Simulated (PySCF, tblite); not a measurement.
# HSe radical: changes of charge

Wanted: changes of charge for HSe radical (`[SeH]`).

Programs: tblite 0.8.0 and PySCF 2.14.0, with routines of our own; each step states its level. All values are computed. Atoms count from 0.

## Step 1: The starting structure

2 atoms, charge 0, multiplicity 2; geometry from: start built from the parent or by distance geometry.

## Step 2: Optimising the geometry with GFN2-xTB

The job: settings as JSON, then the geometry in Å.

```
{"job": {"kind": "relax", "xc": "GFN2-xTB", "basis": "xTB"}, "charge": 0, "multiplicity": 2}
Se     0.779500    -0.006100    -0.005300
H     -0.774000     0.008700    -0.023000
```

On the command line:

```bash
$ OMP_NUM_THREADS=1 python redox_run.py task.json out
```

The driver reads the jobs from task.json and runs them one after another.

What it wrote:

```text
step      E/eV     max force
  0     -99.22436    1.233
  1     -99.26248    0.919
  2     -99.29094    0.523
  3     -99.29814    0.112
  4     -99.29855    0.011
  5     -99.29856    0.000
```

Step by step:

| step | energy from step 0 (eV) | largest force (eV/Å) |
| --- | --- | --- |
| 0 | 0.0000 | 1.2331 |
| 1 | -0.0381 | 0.9191 |
| 2 | -0.0666 | 0.5231 |
| 3 | -0.0738 | 0.1120 |
| 4 | -0.0742 | 0.0110 |
| 5 | -0.0742 | 0.0000 |

The bond:

| bond | before (Å) | after (Å) | change (Å) |
| --- | --- | --- | --- |
| Se0–H1 | 1.554 | 1.445 | -0.108 |

The next job starts from the end point, and lists it.

## Step 3: Harmonic vibrations with GFN2-xTB

The job: settings as JSON, then the geometry in Å.

```
{"job": {"kind": "ir", "xc": "GFN2-xTB", "basis": "xTB"}, "charge": 0, "multiplicity": 2}
Se     0.725383    -0.005603    -0.005899
H     -0.719869     0.008140    -0.022398
```

What it wrote:

```text
mode    cm-1     km/mol
  1    2075.1    371.88
ZPE 12.412  H(298)-E 21.089  G(298)-E -41.654 kJ/mol  S 210.44 J/(mol K)
```

Which atoms move in the most intense modes:

| cm⁻¹ | km/mol | atoms |
| --- | --- | --- |
| 2075 | 371.9 | H1 99 % |

## Step 4: Relaxing the molecule at PBE0-D3(BJ)/ma-def2-SVP

The job: settings as JSON, then the geometry in Å.

```
{"job": {"xc": "PBE0", "basis": "ma-def2-SVP", "d3": "d3bj", "grid": 1, "kind": "geom"}, "charge": 0, "multiplicity": 2}
Se     0.725383    -0.005603    -0.005899
H     -0.719869     0.008140    -0.022398
```

What it wrote:

```text
step   0  E = -2401.53653073  max force = 0.013215
step   1  E = -2401.53680197  max force = 0.005934
step   2  E = -2401.53688263  max force = 0.000415
step   3  E = -2401.53688299  max force = 0.000014
optimisation converged
```

Run time: 1.4 s. Hardware: 1 thread of Intel Xeon 6975P-C, shared host.

Along the way:

| step | energy from step 0 (eV) | largest force component (eV/Å) |
| --- | --- | --- |
| 0 | 0.0000 | 0.6795 |
| 1 | -0.0074 | 0.3051 |
| 2 | -0.0096 | 0.0213 |
| 3 | -0.0096 | 0.0007 |

The bond:

| bond | before (Å) | after (Å) | change (Å) |
| --- | --- | --- | --- |
| Se0–H1 | 1.445 | 1.474 | +0.029 |

The final coordinates are the input of the step that follows.

| at the end point | value |
| --- | --- |
| point group (found at 0.08 Å tolerance) | Cinfv |
| rotational constants (GHz, main isotopes) | 233.7, 233.7 |
| dipole moment (D) | 0.76 |
| ⟨S²⟩ | 0.753 |

## Step 5: Harmonic vibrations (HSe radical): PBE0-D3(BJ)/ma-def2-SVP

The job: settings as JSON, then the geometry in Å.

```
{"job": {"xc": "PBE0", "basis": "ma-def2-SVP", "d3": "d3bj", "grid": 2, "kind": "hessian"}, "charge": 0, "multiplicity": 2}
Se     0.739739    -0.005580    -0.005841
H     -0.734269     0.008172    -0.022451
```

What it wrote:

```text
coarse grid: 9808 points
cycle   1  E = -2401.5320579782  dE = -9.789e-01  |g| = 1.019e-01  |ddm| = 9.731e-01
cycle   2  E = -2401.5353838480  dE = -3.326e-03  |g| = 6.214e-02  |ddm| = 1.536e-01
cycle   3  E = -2401.5368437551  dE = -1.460e-03  |g| = 6.342e-03  |ddm| = 5.905e-02
cycle   4  E = -2401.5368771532  dE = -3.340e-05  |g| = 2.903e-03  |ddm| = 1.245e-02
cycle   5  E = -2401.5368825315  dE = -5.378e-06  |g| = 7.304e-04  |ddm| = 4.018e-03
final grid: 18448 points
cycle   6  E = -2401.5368674129  dE = -2.532e-07  |g| = 6.559e-04  |ddm| = 1.674e-03
cycle   7  E = -2401.5368674766  dE = -6.374e-08  |g| = 6.341e-04  |ddm| = 1.380e-03
cycle   8  E = -2401.5368676156  dE = -1.390e-07  |g| = 4.634e-05  |ddm| = 6.272e-04
cycle   9  E = -2401.5368676207  dE = -5.119e-09  |g| = 2.230e-05  |ddm| = 1.739e-04
cycle  10  E = -2401.5368676214  dE = -6.394e-10  |g| = 3.060e-06  |ddm| = 5.544e-05
cycle  11  E = -2401.5368676214  dE = -2.228e-11  |g| = 1.201e-06  |ddm| = 1.066e-05
converged SCF energy = -2401.5368676214

mode    cm-1
  1    2452.8
ZPE 14.671  H(298)-E 23.348  G(298)-E -39.492 kJ/mol  S 210.77 J/(mol K)
```

Run time: 3.8 s. Hardware: 1 thread of Intel Xeon 6975P-C, shared host.

Zero-point energy 14.67 kJ/mol (xTB gave 12.41).

## Step 6: Single point (HSe radical): wB97X-D3(BJ)/ma-def2-TZVP

Geometry: PBE0-D3(BJ)/ma-def2-SVP.

The job: settings as JSON, then the geometry in Å.

```
{"job": {"kind": "sp", "xc": "wB97X", "basis": "ma-def2-TZVP", "d3": "d3bj", "grid": 2}, "charge": 0, "multiplicity": 2}
Se     0.739739    -0.005580    -0.005841
H     -0.734269     0.008172    -0.022451
```

What it wrote:

```text
coarse grid: 9808 points
cycle   1  E = -2402.0281737376  dE = -1.053e+00  |g| = 2.050e-01  |ddm| = 8.304e-01
cycle   2  E = -2402.0378477646  dE = -9.674e-03  |g| = 1.327e-01  |ddm| = 1.578e-01
cycle   3  E = -2402.0405473674  dE = -2.700e-03  |g| = 1.253e-02  |ddm| = 5.875e-02
cycle   4  E = -2402.0406676333  dE = -1.203e-04  |g| = 4.935e-03  |ddm| = 1.658e-02
cycle   5  E = -2402.0406865221  dE = -1.889e-05  |g| = 9.553e-04  |ddm| = 6.554e-03
cycle   6  E = -2402.0406878503  dE = -1.328e-06  |g| = 1.819e-04  |ddm| = 2.083e-03
final grid: 18448 points
cycle   7  E = -2402.0406954638  dE = -5.562e-08  |g| = 8.316e-05  |ddm| = 3.237e-04
cycle   8  E = -2402.0406954764  dE = -1.264e-08  |g| = 4.209e-05  |ddm| = 1.437e-04
cycle   9  E = -2402.0406954811  dE = -4.746e-09  |g| = 8.366e-06  |ddm| = 1.384e-04
converged SCF energy = -2402.0406954811
```

It took 0.55 s on 1 thread of Intel Xeon 6975P-C, shared host.

## Step 7: Single point (HSe+): wB97X-D3(BJ)/ma-def2-TZVP

Geometry: PBE0-D3(BJ)/ma-def2-SVP, that of another charge or spin state.

The job: settings as JSON, then the geometry in Å.

```
{"job": {"kind": "sp", "xc": "wB97X", "basis": "ma-def2-TZVP", "d3": "d3bj", "grid": 2}, "charge": 1, "multiplicity": 1}
Se     0.739739    -0.005580    -0.005841
H     -0.734269     0.008172    -0.022451
```

What it wrote:

```text
coarse grid: 9808 points
cycle   1  E = -2401.5760702319  dE = -6.014e-01  |g| = 4.670e-01  |ddm| = 1.280e+00
cycle   2  E = -2401.6129119546  dE = -3.684e-02  |g| = 3.544e-01  |ddm| = 5.927e-01
cycle   3  E = -2401.6215528497  dE = -8.641e-03  |g| = 2.349e-02  |ddm| = 1.674e-01
cycle   4  E = -2401.6217290804  dE = -1.762e-04  |g| = 4.438e-03  |ddm| = 4.384e-02
cycle   5  E = -2401.6217400317  dE = -1.095e-05  |g| = 8.866e-04  |ddm| = 9.929e-03
cycle   6  E = -2401.6217404311  dE = -3.995e-07  |g| = 2.296e-04  |ddm| = 1.598e-03
final grid: 18448 points
cycle   7  E = -2401.6217482142  dE = -2.347e-08  |g| = 1.317e-04  |ddm| = 3.987e-04
cycle   8  E = -2401.6217482172  dE = -3.010e-09  |g| = 9.292e-05  |ddm| = 1.269e-04
converged SCF energy = -2401.6217482172
```

Wall time 0.3 s (1 thread of Intel Xeon 6975P-C, shared host).

## Step 8: Optimising the geometry with GFN2-xTB

This step treats HSe+.

The job: settings as JSON, then the geometry in Å.

```
{"job": {"kind": "relax", "xc": "GFN2-xTB", "basis": "xTB"}, "charge": 1, "multiplicity": 1}
Se     0.756000    -0.011700    -0.011100
H     -0.745000     0.016800    -0.045500
```

What it wrote:

```text
step      E/eV     max force
  0     -84.76585    0.477
  1     -84.77132    0.321
  2     -84.77533    0.047
  3     -84.77540    0.004
```

Along the way:

| step | energy from step 0 (eV) | largest force (eV/Å) |
| --- | --- | --- |
| 0 | 0.0000 | 0.4772 |
| 1 | -0.0055 | 0.3211 |
| 2 | -0.0095 | 0.0470 |
| 3 | -0.0096 | 0.0040 |

The bond:

| bond | before (Å) | after (Å) | change (Å) |
| --- | --- | --- | --- |
| Se0–H1 | 1.502 | 1.464 | -0.038 |

The final coordinates are the input of the step that follows.

## Step 9: Harmonic vibrations with GFN2-xTB

The job: settings as JSON, then the geometry in Å.

```
{"job": {"kind": "ir", "xc": "GFN2-xTB", "basis": "xTB"}, "charge": 1, "multiplicity": 1}
Se     0.736920    -0.011335    -0.011559
H     -0.725936     0.016464    -0.045030
```

What it wrote:

```text
mode    cm-1     km/mol
  1    1957.5     29.75
ZPE 11.709  H(298)-E 20.387  G(298)-E -38.983 kJ/mol  S 199.13 J/(mol K)
```

The strongest bands and the atoms that carry them (share of the mass-weighted mode):

| cm⁻¹ | km/mol | atoms |
| --- | --- | --- |
| 1958 | 29.8 | H1 99 % |

## Step 10: Relaxing the molecule at PBE0-D3(BJ)/ma-def2-SVP

This step treats HSe+.

The job: settings as JSON, then the geometry in Å.

```
{"job": {"xc": "PBE0", "basis": "ma-def2-SVP", "d3": "d3bj", "grid": 1, "kind": "geom"}, "charge": 1, "multiplicity": 1}
Se     0.736920    -0.011335    -0.011559
H     -0.725936     0.016464    -0.045030
```

What it wrote:

```text
step   0  E = -2401.11236842  max force = 0.012629
step   1  E = -2401.11260647  max force = 0.006503
step   2  E = -2401.11271128  max force = 0.000469
step   3  E = -2401.11271180  max force = 0.000019
optimisation converged
```

Wall time 0.89 s (1 thread of Intel Xeon 6975P-C, shared host).

Step by step:

| step | energy from step 0 (eV) | largest force component (eV/Å) |
| --- | --- | --- |
| 0 | 0.0000 | 0.6494 |
| 1 | -0.0065 | 0.3344 |
| 2 | -0.0093 | 0.0241 |
| 3 | -0.0093 | 0.0010 |

The bond:

| bond | before (Å) | after (Å) | change (Å) |
| --- | --- | --- | --- |
| Se0–H1 | 1.464 | 1.493 | +0.029 |

The final coordinates are the input of the step that follows.

| at the end point | value |
| --- | --- |
| point group (found at 0.08 Å tolerance) | Cinfv |
| rotational constants (GHz, main isotopes) | 227.8, 227.8 |

## Step 11: Harmonic vibrations (HSe+): PBE0-D3(BJ)/ma-def2-SVP

The job: settings as JSON, then the geometry in Å.

```
{"job": {"xc": "PBE0", "basis": "ma-def2-SVP", "d3": "d3bj", "grid": 2, "kind": "hessian"}, "charge": 1, "multiplicity": 1}
Se     0.751788    -0.011385    -0.011322
H     -0.740424     0.016505    -0.045263
```

What it wrote:

```text
coarse grid: 9808 points
cycle   1  E = -2401.0847482315  dE = -5.401e-01  |g| = 3.159e-01  |ddm| = 1.498e+00
cycle   2  E = -2401.1050032760  dE = -2.026e-02  |g| = 2.666e-01  |ddm| = 8.020e-01
cycle   3  E = -2401.1126039622  dE = -7.601e-03  |g| = 1.927e-02  |ddm| = 2.403e-01
cycle   4  E = -2401.1127091949  dE = -1.052e-04  |g| = 2.698e-03  |ddm| = 4.103e-02
cycle   5  E = -2401.1127113621  dE = -2.167e-06  |g| = 1.041e-03  |ddm| = 4.553e-03
final grid: 18448 points
cycle   6  E = -2401.1126961579  dE = -1.857e-07  |g| = 8.434e-04  |ddm| = 2.441e-03
cycle   7  E = -2401.1126962519  dE = -9.397e-08  |g| = 7.294e-04  |ddm| = 1.945e-03
cycle   8  E = -2401.1126963950  dE = -1.431e-07  |g| = 5.169e-05  |ddm| = 8.274e-04
cycle   9  E = -2401.1126963955  dE = -5.143e-10  |g| = 5.495e-07  |ddm| = 4.325e-05
cycle  10  E = -2401.1126963955  dE = -1.819e-12  |g| = 1.621e-07  |ddm| = 1.865e-06
converged SCF energy = -2401.1126963955

mode    cm-1
  1    2370.9
ZPE 14.181  H(298)-E 22.858  G(298)-E -36.609 kJ/mol  S 199.45 J/(mol K)
```

Wall time 2.4 s (1 thread of Intel Xeon 6975P-C, shared host).

Zero-point energy 14.18 kJ/mol (xTB gave 11.71).

## Step 12: Single point (HSe radical): wB97X-D3(BJ)/ma-def2-TZVP

Geometry: PBE0-D3(BJ)/ma-def2-SVP, that of another charge or spin state.

The job: settings as JSON, then the geometry in Å.

```
{"job": {"kind": "sp", "xc": "wB97X", "basis": "ma-def2-TZVP", "d3": "d3bj", "grid": 2}, "charge": 0, "multiplicity": 2}
Se     0.751788    -0.011385    -0.011322
H     -0.740424     0.016505    -0.045263
```

What it wrote:

```text
coarse grid: 9808 points
cycle   1  E = -2402.0278169625  dE = -1.064e+00  |g| = 2.051e-01  |ddm| = 8.282e-01
cycle   2  E = -2402.0375943678  dE = -9.777e-03  |g| = 1.323e-01  |ddm| = 1.582e-01
cycle   3  E = -2402.0402900576  dE = -2.696e-03  |g| = 1.252e-02  |ddm| = 5.852e-02
cycle   4  E = -2402.0404112443  dE = -1.212e-04  |g| = 4.994e-03  |ddm| = 1.665e-02
cycle   5  E = -2402.0404305056  dE = -1.926e-05  |g| = 9.804e-04  |ddm| = 6.591e-03
cycle   6  E = -2402.0404319078  dE = -1.402e-06  |g| = 1.952e-04  |ddm| = 2.123e-03
final grid: 18448 points
cycle   7  E = -2402.0404394948  dE = -6.580e-08  |g| = 9.307e-05  |ddm| = 3.453e-04
cycle   8  E = -2402.0404395112  dE = -1.640e-08  |g| = 4.923e-05  |ddm| = 1.602e-04
cycle   9  E = -2402.0404395181  dE = -6.973e-09  |g| = 1.101e-05  |ddm| = 1.685e-04
converged SCF energy = -2402.0404395181
```

Run time: 0.53 s. Hardware: 1 thread of Intel Xeon 6975P-C, shared host.

## Step 13: Single point (HSe+): wB97X-D3(BJ)/ma-def2-TZVP

Geometry: PBE0-D3(BJ)/ma-def2-SVP.

The job: settings as JSON, then the geometry in Å.

```
{"job": {"kind": "sp", "xc": "wB97X", "basis": "ma-def2-TZVP", "d3": "d3bj", "grid": 2}, "charge": 1, "multiplicity": 1}
Se     0.751788    -0.011385    -0.011322
H     -0.740424     0.016505    -0.045263
```

What it wrote:

```text
coarse grid: 9808 points
cycle   1  E = -2401.5761872922  dE = -6.119e-01  |g| = 4.664e-01  |ddm| = 1.277e+00
cycle   2  E = -2401.6129018984  dE = -3.671e-02  |g| = 3.543e-01  |ddm| = 5.928e-01
cycle   3  E = -2401.6215561315  dE = -8.654e-03  |g| = 2.344e-02  |ddm| = 1.673e-01
cycle   4  E = -2401.6217331545  dE = -1.770e-04  |g| = 4.452e-03  |ddm| = 4.374e-02
cycle   5  E = -2401.6217441701  dE = -1.102e-05  |g| = 8.850e-04  |ddm| = 9.880e-03
cycle   6  E = -2401.6217445747  dE = -4.047e-07  |g| = 2.314e-04  |ddm| = 1.614e-03
final grid: 18448 points
cycle   7  E = -2401.6217523109  dE = -2.380e-08  |g| = 1.334e-04  |ddm| = 4.017e-04
cycle   8  E = -2401.6217523140  dE = -3.077e-09  |g| = 9.436e-05  |ddm| = 1.292e-04
converged SCF energy = -2401.6217523140
```

It took 0.3 s on 1 thread of Intel Xeon 6975P-C, shared host.

## Step 14: Single point (HSe+ (triplet)): wB97X-D3(BJ)/ma-def2-TZVP

Geometry: PBE0-D3(BJ)/ma-def2-SVP, that of another charge or spin state.

The job: settings as JSON, then the geometry in Å.

```
{"job": {"kind": "sp", "xc": "wB97X", "basis": "ma-def2-TZVP", "d3": "d3bj", "grid": 2}, "charge": 1, "multiplicity": 3}
Se     0.739739    -0.005580    -0.005841
H     -0.734269     0.008172    -0.022451
```

What it wrote:

```text
coarse grid: 9808 points
cycle   1  E = -2401.6241611107  dE = -6.494e-01  |g| = 3.362e-01  |ddm| = 9.050e-01
cycle   2  E = -2401.6673910049  dE = -4.323e-02  |g| = 2.541e-01  |ddm| = 4.352e-01
cycle   3  E = -2401.6764897725  dE = -9.099e-03  |g| = 2.079e-02  |ddm| = 1.245e-01
cycle   4  E = -2401.6768509574  dE = -3.612e-04  |g| = 5.171e-03  |ddm| = 4.237e-02
cycle   5  E = -2401.6768826647  dE = -3.171e-05  |g| = 1.136e-03  |ddm| = 1.131e-02
cycle   6  E = -2401.6768843761  dE = -1.711e-06  |g| = 3.759e-04  |ddm| = 2.220e-03
final grid: 18448 points
cycle   7  E = -2401.6768919565  dE = -1.760e-07  |g| = 2.063e-04  |ddm| = 5.417e-04
cycle   8  E = -2401.6768920064  dE = -4.992e-08  |g| = 1.311e-04  |ddm| = 2.754e-04
cycle   9  E = -2401.6768920199  dE = -1.350e-08  |g| = 6.749e-05  |ddm| = 1.148e-04
cycle  10  E = -2401.6768920312  dE = -1.133e-08  |g| = 1.212e-05  |ddm| = 2.002e-04
cycle  11  E = -2401.6768920315  dE = -3.047e-10  |g| = 3.921e-06  |ddm| = 2.819e-05
converged SCF energy = -2401.6768920315
```

Run time: 0.61 s. Hardware: 1 thread of Intel Xeon 6975P-C, shared host.

## Step 15: Geometry optimisation with GFN2-xTB

This step treats HSe+ (triplet).

The job: settings as JSON, then the geometry in Å.

```
{"job": {"kind": "relax", "xc": "GFN2-xTB", "basis": "xTB"}, "charge": 1, "multiplicity": 3}
Se     0.756000    -0.011700    -0.011100
H     -0.745000     0.016800    -0.045500
```

What it wrote:

```text
step      E/eV     max force
  0     -84.69418    0.477
  1     -84.69964    0.321
  2     -84.70365    0.047
  3     -84.70373    0.004
```

Along the way:

| step | energy from step 0 (eV) | largest force (eV/Å) |
| --- | --- | --- |
| 0 | 0.0000 | 0.4772 |
| 1 | -0.0055 | 0.3211 |
| 2 | -0.0095 | 0.0470 |
| 3 | -0.0095 | 0.0040 |

The bond:

| bond | before (Å) | after (Å) | change (Å) |
| --- | --- | --- | --- |
| Se0–H1 | 1.502 | 1.464 | -0.038 |

The end geometry stands in the next job.

## Step 16: Infrared spectrum with GFN2-xTB

The job: settings as JSON, then the geometry in Å.

```
{"job": {"kind": "ir", "xc": "GFN2-xTB", "basis": "xTB"}, "charge": 1, "multiplicity": 3}
Se     0.736920    -0.011335    -0.011559
H     -0.725936     0.016464    -0.045030
```

What it wrote:

```text
mode    cm-1     km/mol
  1    1957.5     29.74
ZPE 11.709  H(298)-E 20.387  G(298)-E -41.706 kJ/mol  S 208.26 J/(mol K)
```

Which atoms move in the most intense modes:

| cm⁻¹ | km/mol | atoms |
| --- | --- | --- |
| 1958 | 29.7 | H1 99 % |

## Step 17: Geometry optimisation at PBE0-D3(BJ)/ma-def2-SVP

This step treats HSe+ (triplet).

The job: settings as JSON, then the geometry in Å.

```
{"job": {"xc": "PBE0", "basis": "ma-def2-SVP", "d3": "d3bj", "grid": 1, "kind": "geom"}, "charge": 1, "multiplicity": 3}
Se     0.736920    -0.011335    -0.011559
H     -0.725936     0.016464    -0.045030
```

What it wrote:

```text
step   0  E = -2401.17924423  max force = 0.012736
step   1  E = -2401.17949106  max force = 0.006445
step   2  E = -2401.17959479  max force = 0.000474
step   3  E = -2401.17959532  max force = 0.000019
optimisation converged
```

It took 1.3 s on 1 thread of Intel Xeon 6975P-C, shared host.

Relaxation path:

| step | energy from step 0 (eV) | largest force component (eV/Å) |
| --- | --- | --- |
| 0 | 0.0000 | 0.6549 |
| 1 | -0.0067 | 0.3314 |
| 2 | -0.0095 | 0.0244 |
| 3 | -0.0096 | 0.0010 |

The bond:

| bond | before (Å) | after (Å) | change (Å) |
| --- | --- | --- | --- |
| Se0–H1 | 1.464 | 1.493 | +0.030 |

The end geometry stands in the next job.

| at the end point | value |
| --- | --- |
| point group (found at 0.08 Å tolerance) | Cinfv |
| rotational constants (GHz, main isotopes) | 227.7, 227.7 |
| ⟨S²⟩ | 2.005 |

## Step 18: Harmonic vibrations (HSe+ (triplet)): PBE0-D3(BJ)/ma-def2-SVP

The job: settings as JSON, then the geometry in Å.

```
{"job": {"xc": "PBE0", "basis": "ma-def2-SVP", "d3": "d3bj", "grid": 2, "kind": "hessian"}, "charge": 1, "multiplicity": 3}
Se     0.752058    -0.011410    -0.011474
H     -0.740579     0.016546    -0.045114
```

What it wrote:

```text
coarse grid: 9808 points
cycle   1  E = -2401.1441097096  dE = -5.997e-01  |g| = 2.354e-01  |ddm| = 1.059e+00
cycle   2  E = -2401.1714212236  dE = -2.731e-02  |g| = 1.936e-01  |ddm| = 5.923e-01
cycle   3  E = -2401.1794131112  dE = -7.992e-03  |g| = 1.643e-02  |ddm| = 1.784e-01
cycle   4  E = -2401.1795799542  dE = -1.668e-04  |g| = 3.571e-03  |ddm| = 3.616e-02
cycle   5  E = -2401.1795931871  dE = -1.323e-05  |g| = 1.221e-03  |ddm| = 7.028e-03
cycle   6  E = -2401.1795948954  dE = -1.708e-06  |g| = 4.983e-04  |ddm| = 2.614e-03
final grid: 18448 points
cycle   7  E = -2401.1795796573  dE = -2.930e-07  |g| = 3.371e-04  |ddm| = 1.222e-03
cycle   8  E = -2401.1795797394  dE = -8.208e-08  |g| = 2.697e-04  |ddm| = 8.111e-04
cycle   9  E = -2401.1795797827  dE = -4.335e-08  |g| = 5.816e-05  |ddm| = 3.269e-04
cycle  10  E = -2401.1795797905  dE = -7.771e-09  |g| = 2.810e-05  |ddm| = 1.900e-04
cycle  11  E = -2401.1795797916  dE = -1.083e-09  |g| = 7.528e-07  |ddm| = 8.139e-05
cycle  12  E = -2401.1795797916  dE = -4.547e-13  |g| = 2.068e-07  |ddm| = 2.479e-06
converged SCF energy = -2401.1795797916

mode    cm-1
  1    2363.0
ZPE 14.134  H(298)-E 22.811  G(298)-E -39.380 kJ/mol  S 208.59 J/(mol K)
```

It took 3.8 s on 1 thread of Intel Xeon 6975P-C, shared host.

Zero-point energy 14.13 kJ/mol (xTB gave 11.71).

## Step 19: Single point (HSe radical): wB97X-D3(BJ)/ma-def2-TZVP

Geometry: PBE0-D3(BJ)/ma-def2-SVP, that of another charge or spin state.

The job: settings as JSON, then the geometry in Å.

```
{"job": {"kind": "sp", "xc": "wB97X", "basis": "ma-def2-TZVP", "d3": "d3bj", "grid": 2}, "charge": 0, "multiplicity": 2}
Se     0.752058    -0.011410    -0.011474
H     -0.740579     0.016546    -0.045114
```

What it wrote:

```text
coarse grid: 9808 points
cycle   1  E = -2402.0278058755  dE = -1.064e+00  |g| = 2.051e-01  |ddm| = 8.281e-01
cycle   2  E = -2402.0375856607  dE = -9.780e-03  |g| = 1.323e-01  |ddm| = 1.582e-01
cycle   3  E = -2402.0402812698  dE = -2.696e-03  |g| = 1.252e-02  |ddm| = 5.851e-02
cycle   4  E = -2402.0404024787  dE = -1.212e-04  |g| = 4.996e-03  |ddm| = 1.665e-02
cycle   5  E = -2402.0404217488  dE = -1.927e-05  |g| = 9.810e-04  |ddm| = 6.591e-03
cycle   6  E = -2402.0404231527  dE = -1.404e-06  |g| = 1.955e-04  |ddm| = 2.124e-03
final grid: 18448 points
cycle   7  E = -2402.0404307383  dE = -6.607e-08  |g| = 9.331e-05  |ddm| = 3.458e-04
cycle   8  E = -2402.0404307548  dE = -1.650e-08  |g| = 4.941e-05  |ddm| = 1.606e-04
cycle   9  E = -2402.0404307618  dE = -7.015e-09  |g| = 1.111e-05  |ddm| = 1.692e-04
converged SCF energy = -2402.0404307618
```

Run time: 0.53 s. Hardware: 1 thread of Intel Xeon 6975P-C, shared host.

## Step 20: Single point (HSe+ (triplet)): wB97X-D3(BJ)/ma-def2-TZVP

Geometry: PBE0-D3(BJ)/ma-def2-SVP.

The job: settings as JSON, then the geometry in Å.

```
{"job": {"kind": "sp", "xc": "wB97X", "basis": "ma-def2-TZVP", "d3": "d3bj", "grid": 2}, "charge": 1, "multiplicity": 3}
Se     0.752058    -0.011410    -0.011474
H     -0.740579     0.016546    -0.045114
```

What it wrote:

```text
coarse grid: 9808 points
cycle   1  E = -2401.6242882745  dE = -6.602e-01  |g| = 3.358e-01  |ddm| = 9.029e-01
cycle   2  E = -2401.6673836934  dE = -4.310e-02  |g| = 2.540e-01  |ddm| = 4.353e-01
cycle   3  E = -2401.6765018824  dE = -9.118e-03  |g| = 2.077e-02  |ddm| = 1.244e-01
cycle   4  E = -2401.6768665969  dE = -3.647e-04  |g| = 5.208e-03  |ddm| = 4.237e-02
cycle   5  E = -2401.6768990647  dE = -3.247e-05  |g| = 1.172e-03  |ddm| = 1.132e-02
cycle   6  E = -2401.6769009885  dE = -1.924e-06  |g| = 4.057e-04  |ddm| = 2.307e-03
final grid: 18448 points
cycle   7  E = -2401.6769086226  dE = -2.247e-07  |g| = 2.275e-04  |ddm| = 5.899e-04
cycle   8  E = -2401.6769086915  dE = -6.886e-08  |g| = 1.444e-04  |ddm| = 3.128e-04
cycle   9  E = -2401.6769087114  dE = -1.988e-08  |g| = 8.030e-05  |ddm| = 1.401e-04
cycle  10  E = -2401.6769087280  dE = -1.663e-08  |g| = 1.290e-05  |ddm| = 2.487e-04
cycle  11  E = -2401.6769087283  dE = -3.629e-10  |g| = 4.129e-06  |ddm| = 2.997e-05
converged SCF energy = -2401.6769087283
```

Run time: 0.61 s. Hardware: 1 thread of Intel Xeon 6975P-C, shared host.

(Part 1 of 2 ends here.)
